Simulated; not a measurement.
**CdCo3B: magnetic states**

Aim, for CdCo3B: find which magnetic order is lowest.

Method: DFT PBE, scalar-relativistic, plane waves, PAW for the base; runs at other levels say so in their headings and inputs.

1 further run of the same task is left out (it didn't finish).

### 1 The starting structure

It takes space group Pm-3m (No. 221, cubic). The conventional cell has a = 3.888 Å, b = 3.888 Å, c = 3.888 Å, α = 90.00°, β = 90.00°, γ = 90.00°. Around Cd (site symmetry m-3m) lie 12 Co at 2.75 Å. B (site symmetry m-3m) has 6 Co at 1.94 Å as nearest neighbours. Co (site symmetry 4/mmm) is surrounded by 2 B at 1.94 Å.

Structure file:

```xyz
5
Lattice="3.8876 0.0000 0.0000 0.0000 3.8876 0.0000 0.0000 0.0000 3.8876" Properties=species:S:1:pos:R:3 pbc="T T T"
Cd    0.0000    0.0000    0.0000
B     1.9438    1.9438    1.9438
Co    1.9438    1.9438    0.0000
Co    1.9438    0.0000    1.9438
Co    0.0000    1.9438    1.9438
```

It is the result of an earlier relaxation at this level (volume 11.75 Å³/atom; gap on the mesh: none (metal), site moments up to 0.7 μB).

This is a hypothetical structure, made by putting the elements on a prototype's sites.

### 2 Start: no spin polarisation, with r2SCAN

input.yaml reads:

```yaml
crystal:
  lattice:
    - [3.8875643758, 0.0, 0.0]
    - [0.0, 3.8875643758, 0.0]
    - [0.0, 0.0, 3.8875643758]
  atoms:
    - { symbol: Cd, position: [0.0, 0.0, 0.0] }
    - { symbol: B, position: [0.5, 0.5, 0.5] }
    - { symbol: Co, position: [0.5, 0.5, 0.0] }
    - { symbol: Co, position: [0.5, 0.0, 0.5] }
    - { symbol: Co, position: [0.0, 0.5, 0.5] }
basis:
  ecutwfc: 500
kpoints:
  mp_grid: { grid: [10, 10, 10] }
hamiltonian:
  xc: r2scan
scf:
  occupations: { method: gaussian, width: 0.1 }
  lower_state_search: "off"
output:
  forces: true
  stress: true
  eigenvalues: true
```

The run is started by

```
$ dft run input.yaml --threads 1 --pin off --max-ram 2560MiB --backend cpu --events-out ev --progress --plain --runs-dir out
```

The log of the run (excerpt; [...] marks lines left out):

```text
Warning: RAYON_NUM_THREADS=1 ignored (pool sized by the plan → 1); use --threads N
[...]
Pseudopotentials: kind: paw
Pseudopotential: Cd, paw, valence charge 20, recommended cutoff 500 eV (meta_gga), Cd.paw
Pseudopotential: B, paw, valence charge 3, recommended cutoff 500 eV (meta_gga), B.paw
Pseudopotential: Co, paw, valence charge 17, recommended cutoff 500 eV (meta_gga), Co.paw
Functional definition: r2SCAN
[...]
Crystal: 5 atoms, lattice volume = 58.753 Å³
Basis set: ecut = 500 eV, 1503 PW (Γ), exchange–correlation on 120×120×120 points (64 copies of the dense FFT grid, shifted against one another)
Bands: 45, of which v1, the nominal top of the filled ones, is band 37 counted from 1 (36 counted from 0)
Symmetry: 48 space group operations
Space group: Pm-3m (ITA 221), of the structure as read, at distance tolerance 3.9e-5 Å
k-points: 56 of 1000
[...]
SCF iter   1: F=-23817.918354 eV  HF=-23817.789944 eV  |F-HF|=1.28e-1  |Δ(HF+E_count)|=         —  Δρ=1.43e-2  dr2=4.69e-2  dr2_τ=2.24e-1  ethr=1.77e-3  ⟨swp⟩=6.0  Hψ=8543  notcnv=0  defer=14
[...]
SCF iter  10: F=-23817.939494 eV  HF=-23817.939494 eV  |F-HF|=4.34e-9  |Δ(HF+E_count)|=   5.68e-8  Δρ=4.59e-6  dr2=8.64e-9  dr2_τ=1.05e-10  ethr=1.35e-10  ⟨swp⟩=7.9  Hψ=11110  notcnv=0
[...]
SCF converged after 10 iterations
Free energy (F): -23817.939494 eV
[...]
E sigma→0 (E₀):  -23817.924421 eV
Entropy (-TS):   -0.030146 eV (-6.029 meV/atom)
Fermi energy:    16.191855 eV
[...]
--- Forces (eV/Å), atoms counted from 1 ---
  atom   1  Cd    -0.00000000     0.00000000     0.00000000
  atom   2  B      0.00000000    -0.00000000     0.00000000
  atom   3  Co     0.00000000    -0.00000000     0.00000000
  atom   4  Co     0.00000000    -0.00000000     0.00000000
  atom   5  Co     0.00000000    -0.00000000    -0.00000000
[...]
--- Stress (GPa, compression-positive) ---
       -7.045855       0.000000       0.000000
        0.000000      -7.045855       0.000000
        0.000000      -0.000000      -7.045855
  P = ⅓ Tr σ = -7.0459 GPa (-70.459 kbar)
--- Band table (eV; the first three rows and the last of 56) ---
[...]
```

It took 32 s on 1 thread of Intel Xeon at 2.50GHz (Skylake/Cascade Lake), shared host; peak memory 0.58 GiB.

Result: -4763.5849 eV/atom at zero smearing, pressure -7.05 GPa and no gap on the mesh.

### 3 Magnetic start with r2SCAN: ferromagnetic

Changes to input.yaml since step 2:

```diff
@@ -8,5 +8,5 @@
     - { symbol: B, position: [0.5, 0.5, 0.5] }
-    - { symbol: Co, position: [0.5, 0.5, 0.0] }
-    - { symbol: Co, position: [0.5, 0.0, 0.5] }
-    - { symbol: Co, position: [0.0, 0.5, 0.5] }
+    - { symbol: Co, position: [0.5, 0.5, 0.0], spin: 2.0 }
+    - { symbol: Co, position: [0.5, 0.0, 0.5], spin: 2.0 }
+    - { symbol: Co, position: [0.0, 0.5, 0.5], spin: 2.0 }
 basis:
@@ -24 +24,4 @@
   eigenvalues: true
+  populations: true
+magnetization:
+  spin_polarized: true
```

The run is started by

```
$ dft run input.yaml --threads 1 --pin off --max-ram 2560MiB --backend cpu --events-out ev --progress --plain --runs-dir out
```

The log of the run:

```text
Warning: RAYON_NUM_THREADS=1 ignored (pool sized by the plan → 1); use --threads N
Engine: dft, x86_64-unknown-linux-gnu
[... 5 set-up lines as earlier in the session ...]
  parameter k0 = 0.174
  parameter k1 = 0.065
  parameter a1 = 4.9479
  exchange = r2scan_x(k0 = k0, k1 = k1, a1 = a1)
  correlation = r2scan_c
Crystal: 5 atoms, lattice volume = 58.753 Å³
Basis set: ecut = 500 eV, 1503 PW (Γ), exchange–correlation on 120×120×120 points (64 copies of the dense FFT grid, shifted against one another)
Bands: 48, of which v1, the nominal top of the filled ones, is band 37 counted from 1 (36 counted from 0)
[... 2 set-up lines as earlier in the session ...]
Magnetic group: BNS 221.92 (UNI 1594), of the structure as read, at distance tolerance 3.9e-5 Å
k-points: 56 of 1000
Non-local potential: Cd, projectors of the file, l = 0: 3, l = 1: 2, l = 2: 2, l = 3: 1
Non-local potential: B, projectors of the file, l = 0: 2, l = 1: 2, l = 2: 1
Non-local potential: Co, projectors of the file, l = 0: 3, l = 1: 2, l = 2: 3, l = 3: 1
PAW form: soft (Blöchl's): semilocal exchange-correlation on the pseudo side does not see the compensation charge
PAW frozen core: Cd, regenerated for the run's functional (the file was generated under x = pbe(κ = 0.804, μ = 0.2195149727645171), c = pbe(β = 0.06672455060314922))
PAW frozen core: B, regenerated for the run's functional (the file was generated under x = pbe(κ = 0.804, μ = 0.2195149727645171), c = pbe(β = 0.06672455060314922))
PAW frozen core: Co, regenerated for the run's functional (the file was generated under x = pbe(κ = 0.804, μ = 0.2195149727645171), c = pbe(β = 0.06672455060314922))
PAW one-centre angular grid: Cd, 590 points (default); XC on 160 Gauss nodes
PAW one-centre angular grid: B, 302 points (default); XC on 160 Gauss nodes
PAW one-centre angular grid: Co, 590 points (default); XC on 160 Gauss nodes
Initial density: superposition of atomic densities (chi_scale 0.1, normalization cell)
Starting moments: Σ|m| = 6 μB on 3 of 5 sites
Initial wavefunctions: pseudopotential atomic-orbital guess
Functional: x = r2scan, c = r2scan; τ floored in thin density (d = 2e-4 eV/Å³)
SCF iter   1: F=-23811.655162 eV  HF=-23820.405817 eV  |F-HF|=8.75e0  |Δ(HF+E_count)|=         —  Δρ=5.94e-2 (↑4.25e-2 ↓5.94e-2)  dr2=1.08e1  dr2_τ=2.77e-1  dr2_m=4.29e-1  M=4.558 μB ∫|m|=4.935 μB  β_m=0.30  ethr=3.10e-3  ⟨swp⟩=6.1  Hψ=18411  notcnv=0  defer=19
preconditioner: auto → Kerker (q_TF=auto, 2.835 Å⁻¹)  [metal: Δε(μ)=0.008 eV  Ē_g=9.833 eV  σ=0.100 eV  W_gap=0.05  n_scr=26 (ndim 8)  ℏωp=31.4 eV  f_vac=0.000  D(μ)=4.79/eV (n_scr^D=56)]
spin=Collinear: Kerker preconditioning applied to the charge; magnetization (m = ρ↑ − ρ↓) channel mixes plain (no charge-response kernel on spin).
SCF iter   2: F=-23815.102327 eV  HF=-23819.530107 eV  |F-HF|=4.43e0  |Δ(HF+E_count)|=   8.76e-1  Δρ=4.17e-2 (↑3.08e-2 ↓4.17e-2)  dr2=5.76e0  dr2_τ=1.69e-2  dr2_m=2.56e-1  M=4.426 μB ∫|m|=4.934 μB  β_m=0.30  ethr=3.10e-3  ⟨swp⟩=2.1  Hψ=7464  notcnv=0  defer=391  κ⁻¹=1.0e0(r=1)
SCF iter   3: F=-23818.317417 eV  HF=-23818.360788 eV  |F-HF|=4.34e-2  |Δ(HF+E_count)|=    1.17e0  Δρ=2.51e-2 (↑1.90e-2 ↓2.51e-2)  dr2=5.98e-1  dr2_τ=1.92e-2  dr2_m=1.72e-1  M=4.273 μB ∫|m|=4.912 μB  β_m=0.30  ethr=3.10e-3  ⟨swp⟩=2.9  Hψ=9691  notcnv=0  defer=380  κ⁻¹=3.6e-2(r=2)
SCF iter   4: F=-23818.586683 eV  HF=-23818.448191 eV  |F-HF|=1.38e-1  |Δ(HF+E_count)|=   8.74e-2  Δρ=1.97e-2 (↑1.58e-2 ↓1.97e-2)  dr2=1.91e-1  dr2_τ=7.92e-3  dr2_m=1.08e-1  M=4.214 μB ∫|m|=4.929 μB  β_m=0.30  ethr=8.08e-4  ⟨swp⟩=2.2  Hψ=7516  notcnv=0  defer=379  κ⁻¹=5.1e-3(r=3)
SCF iter   5: F=-23818.688327 eV  HF=-23818.548222 eV  |F-HF|=1.40e-1  |Δ(HF+E_count)|=   1.00e-1  Δρ=1.15e-2 (↑1.15e-2 ↓1.09e-2)  dr2=2.24e-2  dr2_τ=3.12e-3  dr2_m=5.88e-2  M=4.238 μB ∫|m|=4.998 μB  β_m=1.00  ethr=2.58e-4  ⟨swp⟩=2.0  Hψ=10442  notcnv=0  defer=379  κ⁻¹=1.4e-4(r=4)
SCF iter   6: F=-23818.738525 eV  HF=-23818.667818 eV  |F-HF|=7.07e-2  |Δ(HF+E_count)|=   1.20e-1  Δρ=6.14e-3 (↑2.04e-3 ↓6.14e-3)  dr2=9.03e-3  dr2_τ=2.56e-4  dr2_m=6.75e-3  M=4.245 μB ∫|m|=5.116 μB  β_m=1.00  ethr=3.03e-5  ⟨swp⟩=2.0  Hψ=10981  notcnv=0  defer=390  κ⁻¹=1.3e-4(r=5)
SCF iter   7: F=-23818.754780 eV  HF=-23818.704963 eV  |F-HF|=4.98e-2  |Δ(HF+E_count)|=   3.71e-2  Δρ=3.08e-3 (↑1.77e-3 ↓3.08e-3)  dr2=3.27e-3  dr2_τ=8.91e-5  dr2_m=2.22e-3  M=4.287 μB ∫|m|=5.172 μB  β_m=1.00  ethr=1.22e-5  ⟨swp⟩=2.0  Hψ=10576  notcnv=0  defer=390  κ⁻¹=5.3e-6(r=6)
SCF iter   8: F=-23818.762220 eV  HF=-23818.729553 eV  |F-HF|=3.27e-2  |Δ(HF+E_count)|=   2.46e-2  Δρ=1.41e-3 (↑1.15e-3 ↓1.41e-3)  dr2=2.21e-3  dr2_τ=3.75e-5  dr2_m=3.45e-4  M=4.304 μB ∫|m|=5.190 μB  β_m=1.00  ethr=4.42e-6  ⟨swp⟩=2.3  Hψ=8965  notcnv=0  defer=390  κ⁻¹=1.7e-6(r=7)
SCF iter   9: F=-23818.767062 eV  HF=-23818.746427 eV  |F-HF|=2.06e-2  |Δ(HF+E_count)|=   1.69e-2  Δρ=1.30e-3 (↑1.30e-3 ↓6.60e-4)  dr2=6.75e-4  dr2_τ=1.82e-5  dr2_m=3.12e-4  M=4.327 μB ∫|m|=5.204 μB  β_m=1.00  ethr=2.98e-6  ⟨swp⟩=2.0  Hψ=7792  notcnv=0  defer=390  κ⁻¹=1.2e-6(r=8)
SCF iter  10: F=-23818.769589 eV  HF=-23818.756659 eV  |F-HF|=1.29e-2  |Δ(HF+E_count)|=   1.02e-2  Δρ=8.46e-4 (↑5.84e-4 ↓8.46e-4)  dr2=1.18e-4  dr2_τ=4.30e-6  dr2_m=2.15e-4  M=4.345 μB ∫|m|=5.217 μB  β_m=1.00  ethr=9.12e-7  ⟨swp⟩=2.1  Hψ=8984  notcnv=0  defer=390  κ⁻¹=8.5e-7(r=8)
SCF iter  11: F=-23818.770984 eV  HF=-23818.763013 eV  |F-HF|=7.97e-3  |Δ(HF+E_count)|=   6.35e-3  Δρ=6.90e-4 (↑4.28e-4 ↓6.90e-4)  dr2=8.31e-5  dr2_τ=2.34e-6  dr2_m=1.08e-4  M=4.357 μB ∫|m|=5.227 μB  β_m=1.20  ethr=1.60e-7  ⟨swp⟩=2.1  Hψ=9585  notcnv=0  defer=390
Mixer restart at iter 11: flushing history
spin-set hold released at iteration 11 (site moments contracting): the magnetisation degrees of freedom join the quasi-Newton model from the next iteration; the mixer history was flushed
SCF iter  12: F=-23818.771865 eV  HF=-23818.766871 eV  |F-HF|=4.99e-3  |Δ(HF+E_count)|=   3.86e-3  Δρ=5.38e-4 (↑3.67e-4 ↓5.38e-4)  dr2=7.53e-5  dr2_τ=1.25e-6  dr2_m=5.01e-5  M=4.368 μB ∫|m|=5.236 μB  β_m=1.20  ethr=1.12e-7  ⟨swp⟩=2.1  Hψ=9110  notcnv=0  defer=390  κ⁻¹=1.0e0(r=1)
SCF iter  13: F=-23818.773110 eV  HF=-23818.772481 eV  |F-HF|=6.30e-4  |Δ(HF+E_count)|=   5.61e-3  Δρ=4.30e-4 (↑2.79e-4 ↓4.30e-4)  dr2=8.35e-5  dr2_τ=7.34e-7  dr2_m=2.50e-5  M=4.395 μB ∫|m|=5.258 μB  β_m=1.20  ethr=1.02e-7  ⟨swp⟩=2.9  Hψ=9855  notcnv=0  defer=390  κ⁻¹=2.6e-1(r=2)
SCF iter  14: F=-23818.773113 eV  HF=-23818.772492 eV  |F-HF|=6.21e-4  |Δ(HF+E_count)|=   1.18e-5  Δρ=4.29e-4 (↑2.78e-4 ↓4.29e-4)  dr2=8.33e-5  dr2_τ=7.31e-7  dr2_m=2.47e-5  M=4.396 μB ∫|m|=5.258 μB  β_m=1.20  ethr=1.02e-7  ⟨swp⟩=1.0  Hψ=5166  notcnv=0  defer=390  κ⁻¹=1.7e-5(r=3)
SCF iter  15: F=-23818.773041 eV  HF=-23818.772041 eV  |F-HF|=1.00e-3  |Δ(HF+E_count)|=   4.52e-4  Δρ=4.08e-4 (↑3.61e-4 ↓4.08e-4)  dr2=2.96e-5  dr2_τ=3.67e-6  dr2_m=5.71e-5  M=4.393 μB ∫|m|=5.258 μB  β_m=1.20  ethr=1.02e-7  ⟨swp⟩=2.0  Hψ=7443  notcnv=0  defer=390  κ⁻¹=8.9e-6(r=4)
SCF iter  16: F=-23818.773341 eV  HF=-23818.773268 eV  |F-HF|=7.37e-5  |Δ(HF+E_count)|=   1.23e-3  Δρ=2.74e-4 (↑2.74e-4 ↓2.35e-4)  dr2=9.37e-6  dr2_τ=2.85e-6  dr2_m=2.98e-5  M=4.411 μB ∫|m|=5.275 μB  β_m=1.20  ethr=4.00e-8  ⟨swp⟩=2.9  Hψ=9443  notcnv=0  defer=390  κ⁻¹=2.7e-6(r=5)
SCF iter  17: F=-23818.773364 eV  HF=-23818.773335 eV  |F-HF|=2.90e-5  |Δ(HF+E_count)|=   6.74e-5  Δρ=1.49e-4 (↑1.49e-4 ↓9.75e-5)  dr2=4.10e-6  dr2_τ=6.80e-7  dr2_m=6.18e-6  M=4.414 μB ∫|m|=5.280 μB  β_m=1.20  ethr=1.27e-8  ⟨swp⟩=2.0  Hψ=8039  notcnv=0  defer=391  κ⁻¹=1.4e-6(r=6)
SCF iter  18: F=-23818.773369 eV  HF=-23818.773351 eV  |F-HF|=1.85e-5  |Δ(HF+E_count)|=   1.56e-5  Δρ=7.94e-5 (↑7.94e-5 ↓4.23e-5)  dr2=1.70e-6  dr2_τ=8.77e-8  dr2_m=1.23e-6  M=4.415 μB ∫|m|=5.281 μB  β_m=1.20  ethr=5.54e-9  ⟨swp⟩=2.0  Hψ=8136  notcnv=0  defer=391  κ⁻¹=1.2e-6(r=7)
SCF iter  19: F=-23818.773374 eV  HF=-23818.773374 eV  |F-HF|=5.34e-7  |Δ(HF+E_count)|=   2.30e-5  Δρ=2.46e-5 (↑2.46e-5 ↓1.56e-5)  dr2=3.42e-7  dr2_τ=6.86e-9  dr2_m=1.17e-7  M=4.417 μB ∫|m|=5.284 μB  β_m=1.20  ethr=2.30e-9  ⟨swp⟩=2.1  Hψ=9015  notcnv=0  defer=391  κ⁻¹=1.2e-6(r=8)
SCF iter  20: F=-23818.773373 eV  HF=-23818.773368 eV  |F-HF|=5.40e-6  |Δ(HF+E_count)|=   6.07e-6  Δρ=1.09e-5 (↑6.86e-6 ↓1.09e-5)  dr2=6.30e-8  dr2_τ=1.71e-9  dr2_m=1.05e-8  M=4.417 μB ∫|m|=5.283 μB  β_m=1.20  ethr=1.35e-10  ⟨swp⟩=9.8  Hψ=26209  notcnv=0  κ⁻¹=1.4e-6(r=8)
SCF iter  21: F=-23818.773374 eV  HF=-23818.773374 eV  |F-HF|=7.57e-7  |Δ(HF+E_count)|=   5.88e-6  Δρ=7.83e-6 (↑7.01e-6 ↓7.83e-6)  dr2=3.93e-8  dr2_τ=1.67e-9  dr2_m=5.17e-9  M=4.418 μB ∫|m|=5.284 μB  β_m=1.20  ethr=8.51e-11  ⟨swp⟩=5.4  Hψ=20947  notcnv=0  κ⁻¹=1.8e-6(r=8)
SCF iter  22: F=-23818.773374 eV  HF=-23818.773374 eV  |F-HF|=7.84e-7  |Δ(HF+E_count)|=   1.74e-8  Δρ=7.00e-6 (↑3.96e-6 ↓7.00e-6)  dr2=1.24e-8  dr2_τ=9.15e-10  dr2_m=1.03e-8  M=4.418 μB ∫|m|=5.284 μB  β_m=1.20  ethr=5.31e-11  ⟨swp⟩=4.2  Hψ=16068  notcnv=0  κ⁻¹=5.9e-5(r=8)
SCF iter  23: F=-23818.773375 eV  HF=-23818.773374 eV  |F-HF|=1.71e-7  |Δ(HF+E_count)|=   7.84e-7  Δρ=3.04e-6 (↑1.90e-6 ↓3.04e-6)  dr2=5.14e-9  dr2_τ=1.58e-10  dr2_m=9.39e-10  M=4.418 μB ∫|m|=5.285 μB  β_m=1.20  ethr=1.67e-11  ⟨swp⟩=4.9  Hψ=18311  notcnv=0  κ⁻¹=3.5e-5(r=8)
SCF iter  24: F=-23818.773375 eV  HF=-23818.773375 eV  |F-HF|=4.13e-8  |Δ(HF+E_count)|=   1.62e-7  Δρ=1.39e-6 (↑6.57e-7 ↓1.39e-6)  dr2=9.33e-10  dr2_τ=1.48e-11  dr2_m=2.86e-10  M=4.418 μB ∫|m|=5.285 μB  ethr=6.95e-12  ⟨swp⟩=3.9  Hψ=15246  notcnv=0
SCF 1 converged in 24 iterations: F = -23818.773375 eV  dr2 = 9.33e-10
this state was not tested for a lower state beside it, because the mixer in use, unlike msr1, does not test its closes by its own steps (another_mixer; see scf.mixing.algorithm and scf.lower_state_search)
SCF converged after 24 iterations
Magnetization: 4.4180 μB (39.2090 up, 34.7910 down)
Absolute magnetization: 5.2875 μB (∫|ρ↑−ρ↓|, with the PAW one-centre terms)
Spin contamination: 0.1936 ħ² per cell (⟨S²⟩ above its minimum at these occupations)
Per-site moments (μB) at R_I (Å): [(-0.050491466925127924, 1.133930792126314), (-0.08705528573034603, 0.80181015250875), (1.527687724934764, 0.80181015250875), (1.5276877249347618, 0.80181015250875), (1.5276877249347631, 0.80181015250875)]
Free energy (F): -23818.773375 eV
Harris-Foulkes:  -23818.773375 eV  (|F-HF|=4.13e-8)
Internal energy: -23818.765128 eV  (E = F + TS)
E sigma→0 (E₀):  -23818.769251 eV
Entropy (-TS):   -0.008246 eV (-1.649 meV/atom)
Fermi energy:    16.917898 eV
--- Per-component energies (eV) ---
  E_band       = -1239.143355
  E_kinetic    = 1914.906245
  E_local      = -11852.139159  (includes V_loc(G=0)·N_el)
  E_nonlocal   = 1422.582284
  E_hartree    = 5139.196921
  E_xc         = -672.799777
  E_vxc        = -977.335313  (∫ρ·V_xc dr)
  E_paw        = -8759.903674  (= ΣΔE_a)
  E_vpaw       = -2089.024268  (= ΣTr[D̂ρ^β])
  E_aug_tail   = 0.000098  (compensation charges beyond the density's cutoff)
  E_vtau       = 63.470340  (kinetic-family band-sum trace: ∫τ·v_τ [+ j·A + Jᵃ·Aᵃ] dr)
  E_ewald      = -11009.139235
  E_core_change = -1.468831  (= ΣΔE_core)
  E_smearing   = -0.008246  (= −TS)
  E_closure    = 0.000000  (closes the sum)
  Σ components = -23818.773375   (vs F -23818.773375, Δ=0.00e0)
--- Forces (eV/Å), atoms counted from 1 ---
  atom   1  Cd    -0.00000000     0.00000000     0.00000000
  atom   2  B      0.00000000    -0.00000000     0.00000000
  atom   3  Co     0.00000000     0.00000000    -0.00000000
  atom   4  Co     0.00000000    -0.00000000    -0.00000000
  atom   5  Co     0.00000000     0.00000000     0.00000000
  max |Σ_I F_I| component: 3.94e-28 eV/Å
--- Stress (GPa, compression-positive) ---
        2.670817      -0.000000       0.000000
        0.000000       2.670817       0.000000
        0.000000       0.000000       2.670817
  P = ⅓ Tr σ = 2.6708 GPa (26.708 kbar)
--- Band table (eV; the first three rows and the last of 112) ---
  k-point 0 ↑: bands = ["-88.5893", "-83.2262", "-83.2121", "-83.2121", "-48.7262", "-48.7262", "-48.7262", "-45.0871", "-45.0871", "-45.0871", "-45.0585", "-45.0585", "-45.0585", "-44.9876", "-44.9876", "-44.9876", "5.4541", "7.5644", "7.5644", "7.8085", "7.8085", "7.8085", "10.1846", "12.6173", "12.6173", "12.6173", "13.6874", "13.6874", "14.0855", "14.0855", "14.0855", "14.7214", "14.7214", "14.8146", "14.8146", "14.8146", "14.9407", "14.9407", "14.9407", "15.4645", "20.9916", "22.8081", "22.8081", "23.0783", "23.0783", "23.0783", "27.9081", "27.9081"]
  k-point 1 ↑: bands = ["-88.5892", "-83.2259", "-83.2124", "-83.2121", "-48.7262", "-48.7261", "-48.7261", "-45.0862", "-45.0862", "-45.0858", "-45.0588", "-45.0588", "-45.0586", "-44.9891", "-44.9883", "-44.9883", "5.5453", "7.5758", "7.5931", "7.8107", "7.8107", "7.8136", "10.2241", "12.6168", "12.6210", "12.6210", "13.5719", "13.7239", "13.9280", "13.9280", "14.0759", "14.1194", "14.4554", "14.4554", "14.7186", "14.9408", "15.0655", "15.4313", "15.5120", "15.5120", "21.0532", "22.4225", "22.8428", "23.0629", "23.0629", "23.8546", "27.4819", "27.6846"]
  k-point 2 ↑: bands = ["-88.5892", "-83.2250", "-83.2133", "-83.2121", "-48.7263", "-48.7260", "-48.7260", "-45.0837", "-45.0837", "-45.0820", "-45.0596", "-45.0596", "-45.0587", "-44.9931", "-44.9901", "-44.9901", "5.8095", "7.6056", "7.6664", "7.8166", "7.8166", "7.8272", "10.3127", "12.6154", "12.6339", "12.6339", "12.9432", "13.5682", "13.5682", "13.6940", "13.8293", "14.0509", "14.2577", "14.2577", "14.7105", "14.9410", "14.9631", "15.3350", "16.2333", "16.2333", "21.1603", "22.1173", "22.9377", "22.9377", "22.9522", "25.2612", "26.5608", "27.3745"]
  k-point 55 ↓: bands = ["-88.5903", "-80.6405", "-80.6405", "-80.6405", "-48.7262", "-48.7262", "-48.7262", "-42.8787", "-42.7537", "-42.7537", "-42.4232", "-42.4232", "-42.4232", "-42.3508", "-42.3508", "-42.3508", "7.4538", "7.4538", "7.4538", "8.1218", "8.1218", "9.4069", "11.2986", "11.2986", "11.2986", "12.7776", "15.2564", "15.2564", "15.2564", "15.2873", "15.2873", "15.2873", "15.6930", "15.6930", "15.6930", "17.3422", "17.3422", "17.3422", "17.6785", "17.6785", "19.9912", "19.9912", "19.9912", "21.1435", "30.4107", "30.4107", "30.4107", "31.9360"]
--- Löwdin populations: 5 sites ---
  site symbol       q [e]    m [muB]
     0     Cd     19.0241    -0.0366
     1      B      4.2893    -0.1410
     2     Co     16.5543     1.5938
     3     Co     16.5543     1.5938
     4     Co     16.5543     1.5938
  spilling = 0.013834 (of n_electrons = 74.000000)
```

It took 3 min on 1 thread of Intel Xeon at 2.50GHz (Skylake/Cascade Lake), shared host; peak memory 0.69 GiB.

Result: -4763.7539 eV/atom at zero smearing, pressure 2.67 GPa and no gap on the mesh. Site moments in spheres: Cd -0.05, B -0.09, Co +1.53 (×3) μB; cell moment 4.42 μB. The log warns that the state wasn't tested for a lower one.

### 4 Which state is lowest with r2SCAN

All runs keep the base geometry. Energies are extrapolated to zero smearing. Site moments are spin moments in atom-centred spheres that scale with the neighbour distance.

```
        start                    ends  energy above the lowest (meV/atom)                 site moments (μB)  gap on the mesh (eV)  pressure (GPa)  CPU time
ferromagnetic           ferromagnetic                                0.00  Cd -0.05, B -0.09, Co +1.53 (×3)                 metal             2.7     3 min
      no spin  non-magnetic (imposed)                                 169                              none                 metal            -7.0      32 s
```

Stopped at the time limit and not shown: ferrimagnetic in the cell, signs ++-.

### 5 Results

| quantity | value |
| --- | --- |
| lowest state with r2SCAN | ferromagnetic; moments Cd -0.05, B -0.09, Co +1.53 (×3) μB; metal |

In words: The lowest state with r2SCAN is ferromagnetic, with site moments Cd -0.05, B -0.09, Co +1.53 (×3) μB; the best non-magnetic state lies 169 meV/atom higher. Only these starts were tried, so a lower state is not ruled out. The magnetic state reached may not be the lowest one. 
